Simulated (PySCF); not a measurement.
# OsBr₄: ligand-field states, part 2 of 2

PySCF 2.14.0. Atoms count from 0.

### Step 5. Ligand-field states: state-averaged CASSCF (bond length × 1.04)

What the job is given:

```
{"job": {"kind": "lf", "basis": {"metal": "x2c-TZVPall", "ligand": "x2c-SVPall"}, "nevpt": true, "reuse": true}, "charge": 0, "metal": "Os", "open_shell": "d4"}
Os     0.000000     0.000000     0.000000
Br     1.423053     1.423053     1.423053
Br    -1.423053    -1.423053     1.423053
Br    -1.423053     1.423053    -1.423053
Br     1.423053    -1.423053    -1.423053
```

Level: state-averaged CASSCF of the metal d shell, SC-NEVPT2 on the averaged canonical orbitals, state-interaction spin-orbit coupling.

The program printed:

```text
basis functions 209, electrons 216, active (4e, 5o)
start from the orbitals of the previous structure
stage 1: DIIS on the effective Fock matrix, level shift 0.30
cycle   1  E = -27663.6268056792  dE = -2.766e+04  max|g| = 5.700e+01
cycle   2  E = -27668.2563655024  dE = -4.630e+00  max|g| = 4.365e-01
cycle   3  E = -27668.3840922389  dE = -1.277e-01  max|g| = 8.734e-02
cycle   4  E = -27668.3954870231  dE = -1.139e-02  max|g| = 4.516e-02
cycle   5  E = -27668.4007784871  dE = -5.291e-03  max|g| = 3.711e-02
cycle   6  E = -27668.4017764018  dE = -9.979e-04  max|g| = 2.300e-02
cycle   7  E = -27668.4020682549  dE = -2.919e-04  max|g| = 1.252e-02
cycle   8  E = -27668.4021696717  dE = -1.014e-04  max|g| = 8.254e-03
cycle   9  E = -27668.4022035200  dE = -3.385e-05  max|g| = 4.507e-03
cycle  10  E = -27668.4022134851  dE = -9.965e-06  max|g| = 2.193e-03
...
cycle  29  E = -27668.4022171772  dE = -2.110e-10  max|g| = 2.045e-05
cycle  30  E = -27668.4022171774  dE = -1.965e-10  max|g| = 2.243e-05
cycle  31  E = -27668.4022171775  dE = -9.459e-11  max|g| = 2.169e-05
cycle  32  E = -27668.4022171776  dE = -8.004e-11  max|g| = 1.977e-05
cycle  33  E = -27668.4022171777  dE = -1.164e-10  max|g| = 1.816e-05
cycle  34  E = -27668.4022171778  dE = -8.004e-11  max|g| = 1.630e-05
cycle  35  E = -27668.4022171779  dE = -8.367e-11  max|g| = 1.317e-05
cycle  36  E = -27668.4022171779  dE = -6.185e-11  max|g| = 1.334e-05
cycle  37  E = -27668.4022171779  dE = -1.455e-11  max|g| = 1.304e-05
cycle  38  E = -27668.4022171779  dE = -1.819e-11  max|g| = 1.257e-05
cycle  39  E = -27668.4022171780  dE = -1.819e-11  max|g| = 9.920e-06
converged average energy = -27668.4022171780

 mult deg   label        CASSCF/cm-1   NEVPT2/cm-1
   1   1   1A1                 0.0           0.0
   3   3   3T1              3126.0        6484.3
   5   3   5T2              -162.7        6588.2
   3   3   3T2              5067.0        8502.4
   1   3   1T1              7479.6       10589.1
   1   3   1T2             12678.1       15651.4
   3   2   3E              10796.0       15730.5
   3   3   3T1             11366.5       16593.0
   3   3   3T2             11635.9       16787.0
   3   3   3T1             14085.2       18637.8
   5   2   5E              11114.7       19114.6
   3   3   3T2             15966.7       19933.1
   1   3   1T2             17282.5       20758.2
   1   2   1E              16163.2       20898.6
   1   1   1A1             16571.7       21057.6
   3   1   3A2             18012.1       22242.4
   1   1   1A2             19001.8       23088.2
   1   3   1T1             20454.3       24424.6
   1   3   1T2             22194.8       25427.7
   3   3   3T1             20463.5       26162.6
   3   3   3T2             22292.7       27283.2
   1   2   1E              24430.8       27331.6
   3   3   3T1             24656.2       27641.2
   3   2   3E              22230.7       28305.7
   3   1   3A1             24519.1       29304.6
   1   3   1T2             25548.0       29942.1
   3   2   3E              27521.8       31148.4
   1   2   1E              27492.0       31303.0
   3   1   3A2             31510.0       32423.5
   1   3   1T2             32133.3       32787.5
   1   1   1A2             29496.4       32984.7
   1   3   1T1             30404.7       33145.9
   1   1   1A1             30845.0       34242.9
   3   3   3T2             33772.8       34563.0
   3   3   3T1             33673.1       34908.8
   1   1   1A1             39286.7       38377.2
   1   3   1T2             36412.5       38814.8
   1   3   1T1             38810.1       38867.1
   1   2   1E              41704.6       39140.2
   3   3   3T1             38520.4       40123.4
   1   2   1E              42982.3       43437.5
   1   3   1T2             52014.9       48037.3
   1   1   1A1             62669.1       54572.5

spin-orbit levels / cm-1
      0.00  x1  1A1 0.47 3T1 0.40 5T2 0.09
   6689.18  x3  5T2 0.50 3T1 0.44
   7667.06  x1  5T2 0.45 1A1 0.37 3T1 0.06
   8451.68  x3  5T2 0.55 3T1 0.40
   9074.14  x2  5T2 0.53 3T1 0.38
   9944.46  x3  5T2 0.54 3T2 0.34 1T1 0.05
  10119.36  x3  3T2 0.47 5T2 0.43 3A2 0.04
  10848.08  x2  3T2 0.40 3T1 0.34 5T2 0.15
  11254.27  x1  3T2 0.88 3T2 0.04 3T2 0.04
  12612.39  x3  1T1 0.44 5T2 0.25 3T1 0.10
  13329.47  x3  5T2 0.54 3T1 0.20 3T2 0.20
  13970.03  x3  3T1 0.39 5T2 0.36 1T1 0.10
  14120.27  x3  5T2 0.37 3T1 0.31 3T2 0.17
  14952.95  x1  5T2 0.38 3T1 0.35 1A1 0.13
  15415.89  x3  3T2 0.37 5T2 0.22 3T1 0.11
  15533.39  x2  3T2 0.47 5T2 0.25 3T1 0.16
  17353.62  x3  1T2 0.40 3E 0.19 3T2 0.13
  20127.64  x1  5E 0.35 3T1 0.31 3T1 0.16
  20191.91  x2  3T1 0.44 5E 0.23 3T2 0.17
  20477.24  x3  3T1 0.29 3E 0.24 3T2 0.22
  20694.10  x3  3E 0.54 5E 0.14 3T1 0.12
  21216.56  x3  3E 0.26 5E 0.25 1T1 0.15
  21366.26  x1  3T1 0.53 3T1 0.24 3T1 0.05
  21414.93  x3  3T2 0.50 3E 0.16 3T2 0.13
  21425.13  x2  3T2 0.44 3T1 0.18 5E 0.14
  21438.62  x1  3T2 0.70 3T2 0.11 3T2 0.07
  21631.38  x3  3T1 0.48 3E 0.22 1T2 0.07
```

Run time: 97 s. Hardware: 1 thread of Intel Xeon Platinum 8259CL at 2.50GHz, shared host; peak memory 0.69 GiB.

Warnings kept with the result: strongly covalent, metal-shell active space is small for this complex.

Key values:

```csv
quantity,value
spin-orbit constant ζ,2415 cm⁻¹
```

Powder susceptibility:

```csv
T (K),χT (cm³ K/mol),μ(eff)
2,0.000,0.06
20,0.004,0.17
100,0.019,0.39
300,0.057,0.68
```

### Step 6. Ligand-field states: state-averaged CASSCF (bond length × 1.08)

What the job is given:

```
{"job": {"kind": "lf", "basis": {"metal": "x2c-TZVPall", "ligand": "x2c-SVPall"}, "nevpt": true, "reuse": true}, "charge": 0, "metal": "Os", "open_shell": "d4"}
Os     0.000000     0.000000     0.000000
Br     1.477786     1.477786     1.477786
Br    -1.477786    -1.477786     1.477786
Br    -1.477786     1.477786    -1.477786
Br     1.477786    -1.477786    -1.477786
```

Method: state-averaged CASSCF of the metal d shell, SC-NEVPT2 on the averaged canonical orbitals, state-interaction spin-orbit coupling.

The program printed:

```text
basis functions 209, electrons 216, active (4e, 5o)
start from the orbitals of the previous structure
stage 1: DIIS on the effective Fock matrix, level shift 0.30
cycle   1  E = -27667.6869537883  dE = -2.767e+04  max|g| = 2.128e+01
cycle   2  E = -27668.3589689695  dE = -6.720e-01  max|g| = 1.562e-01
cycle   3  E = -27668.3786968316  dE = -1.973e-02  max|g| = 4.001e-02
cycle   4  E = -27668.3766520314  dE =  2.045e-03  max|g| = 6.401e-02
cycle   5  E = -27668.3805492749  dE = -3.897e-03  max|g| = 4.565e-02
cycle   6  E = -27668.3836940187  dE = -3.145e-03  max|g| = 2.047e-02
cycle   7  E = -27668.3841833342  dE = -4.893e-04  max|g| = 7.409e-03
cycle   8  E = -27668.3842464911  dE = -6.316e-05  max|g| = 3.971e-03
cycle   9  E = -27668.3842603344  dE = -1.384e-05  max|g| = 2.874e-03
cycle  10  E = -27668.3842655980  dE = -5.264e-06  max|g| = 1.946e-03
...
cycle  29  E = -27668.3842729097  dE =  9.927e-08  max|g| = 5.911e-04
cycle  30  E = -27668.3842727312  dE =  1.785e-07  max|g| = 6.204e-04
cycle  31  E = -27668.3842724764  dE =  2.548e-07  max|g| = 6.372e-04
cycle  32  E = -27668.3842720659  dE =  4.105e-07  max|g| = 6.461e-04
cycle  33  E = -27668.3842713133  dE =  7.526e-07  max|g| = 7.805e-04
cycle  34  E = -27668.3842699578  dE =  1.355e-06  max|g| = 1.078e-03
stage 2: quasi-Newton rotations from the point of smallest gradient
cycle  37  E = -27668.3842735028  dE = -1.666e-07  max|g| = 1.226e-04
cycle  38  E = -27668.3842735376  dE = -3.486e-08  max|g| = 3.555e-05
cycle  39  E = -27668.3842735449  dE = -7.272e-09  max|g| = 2.278e-05
cycle  40  E = -27668.3842735455  dE = -6.585e-10  max|g| = 4.742e-06
converged average energy = -27668.3842735455

 mult deg   label        CASSCF/cm-1   NEVPT2/cm-1
   1   1   1A1                 0.0           0.0
   5   3   5T2             -2980.4        5739.8
   3   3   3T1              1704.5        6274.1
   3   3   3T2              3621.6        8536.5
   1   3   1T1              6249.3       10567.0
   3   2   3E               8298.7       15264.2
   1   3   1T2             11007.2       16054.1
   3   3   3T1              8966.7       16106.9
   3   3   3T2              9237.1       16308.6
   5   2   5E               7592.1       18175.8
   3   3   3T1             11612.4       18299.1
   3   3   3T2             13630.5       19712.3
   1   3   1T2             15366.1       20333.9
   1   2   1E              14023.3       20740.7
   1   1   1A1             14408.0       20893.0
   3   1   3A2             15326.1       21787.5
   1   1   1A2             16853.4       23116.2
   1   3   1T1             18129.2       24317.0
   1   3   1T2             19808.4       25258.8
   3   3   3T1             17381.9       25574.7
   3   3   3T2             19181.9       26456.9
   1   2   1E              22199.4       27484.9
   3   2   3E              19029.9       27654.0
   3   3   3T1             22370.7       27797.6
   3   1   3A1             21391.5       28620.0
   1   3   1T2             22699.6       29428.2
   3   2   3E              24335.7       30416.0
   1   2   1E              24932.0       30893.1
   3   1   3A2             28895.5       31873.7
   1   1   1A2             26697.1       32425.6
   1   3   1T1             27542.7       32508.0
   1   3   1T2             30262.5       32947.0
   1   1   1A1             27695.7       33584.3
   3   3   3T2             31135.7       34020.2
   3   3   3T1             30905.8       34206.2
   1   3   1T2             33302.1       37867.1
   1   1   1A1             37383.1       38342.9
   1   3   1T1             36265.3       38423.2
   3   3   3T1             35355.2       38920.2
   1   2   1E              40274.0       40077.7
   1   2   1E              39629.9       41547.4
   1   3   1T2             49435.0       47399.5
   1   1   1A1             60517.4       53992.2

spin-orbit levels / cm-1
      0.00  x1  1A1 0.43 3T1 0.41 5T2 0.11
   6330.45  x3  5T2 0.54 3T1 0.40
   7403.40  x1  5T2 0.46 1A1 0.38 3T1 0.05
   8170.52  x3  5T2 0.62 3T1 0.34
   8895.28  x2  5T2 0.60 3T1 0.30
   9716.12  x3  5T2 0.61 3T2 0.28 1T1 0.04
  10047.60  x3  5T2 0.51 3T2 0.38 3A2 0.04
  10941.65  x2  3T1 0.40 3T2 0.35 5T2 0.13
  11558.09  x1  3T2 0.87 3T2 0.05 3T2 0.04
  12513.52  x3  1T1 0.39 5T2 0.24 3T2 0.13
  13239.91  x3  5T2 0.45 3T1 0.26 3T2 0.22
  13899.21  x3  3T1 0.46 5T2 0.32 1T1 0.10
  14138.99  x3  3T1 0.31 5T2 0.30 3T2 0.21
  14845.90  x1  3T1 0.35 5T2 0.34 1A1 0.15
  15692.00  x3  3T2 0.39 5T2 0.16 3T1 0.13
  15763.10  x2  3T2 0.52 5T2 0.19 3T1 0.16
  17691.05  x3  1T2 0.30 3E 0.21 3T2 0.14
  19784.94  x1  5E 0.38 3T1 0.21 3T1 0.19
  19850.99  x2  3T1 0.41 5E 0.24 3T2 0.18
  20188.25  x3  3T1 0.28 3T2 0.26 3E 0.22
  20533.43  x3  3E 0.39 5E 0.23 3T1 0.18
  21087.20  x3  3E 0.37 5E 0.20 1T1 0.15
  21104.23  x1  3T1 0.63 3T1 0.17 3T1 0.05
  21180.50  x2  3T2 0.38 3T1 0.17 5E 0.16
  21208.12  x3  3T2 0.43 5E 0.18 3T2 0.14
  21208.64  x1  3T2 0.58 3T2 0.15 5E 0.11
  21563.44  x1  5E 0.48 3T2 0.30 3T2 0.21
```

Wall time 2 min (1 thread of Intel Xeon Platinum 8259CL at 2.50GHz, shared host); peak memory 0.69 GiB.

Warnings kept with the result: strongly covalent, metal-shell active space is small for this complex.

In short:

```csv
quantity,value
spin-orbit constant ζ,2504 cm⁻¹
```

Powder susceptibility:

```csv
T (K),χT (cm³ K/mol),μ(eff)
2,0.000,0.06
20,0.004,0.18
100,0.021,0.41
300,0.063,0.71
```

### Step 7. Ligand field across the series

From the NEVPT2 states (cm⁻¹; the spread is that of the fitted one-electron ligand-field levels):

```csv
step,setting,ground state,next state,orbital spread,Racah B,ζ,"μ(eff), 300 K"
2,as given,1A1,3T1 at 7114,9796,371,2293,0.62
4,bond length × 0.96,1A1,3T1 at 8091,10672,354,2134,0.55
5,bond length × 1.04,1A1,3T1 at 6484,9060,387,2415,0.68
6,bond length × 1.08,1A1,5T2 at 5740,8418,405,2504,0.71
```

### Step 8. Outcome

What follows sums up all 2 parts.

```
                                                         quantity       value
            spin-orbit constant ζ (step 2, state-averaged CASSCF)   2293 cm⁻¹
ground multiplicity, μ(eff) at 300 K (step 2, 4 donors at 2.37 Å)  1, 0.62 μB
ground multiplicity, μ(eff) at 300 K (step 4, 4 donors at 2.28 Å)  1, 0.55 μB
ground multiplicity, μ(eff) at 300 K (step 5, 4 donors at 2.46 Å)  1, 0.68 μB
ground multiplicity, μ(eff) at 300 K (step 6, 4 donors at 2.56 Å)  1, 0.71 μB
```

In step 2 ζ is 55 % of the free ion's 4168 cm⁻¹: an effective value, diluted by mixing with the ligands. In step 2, χT goes from 0.00 at 2 K to 0.05 cm³ K/mol at 300 K: the ground level is non-magnetic, and only a small temperature-independent term remains. Step 3 is set aside: its active space failed the test for the metal's shell. In step 5 the ground spin is not settled: NEVPT2 puts multiplicity 1 lowest, 6484 cm⁻¹ below multiplicity 3, and CASSCF favours 5. In step 6 the ground spin is not settled: NEVPT2 puts multiplicity 1 lowest, 5740 cm⁻¹ below multiplicity 5, and CASSCF favours 5. The spread of the ligand-field levels runs from 8418 cm⁻¹ (bond length × 1.08) to 10672 cm⁻¹ (bond length × 0.96); μ(eff) at 300 K: 0.55 to 0.71 μB. The bonding is strongly covalent, and an active space of the metal's shell alone is small for it, so these values are rough.
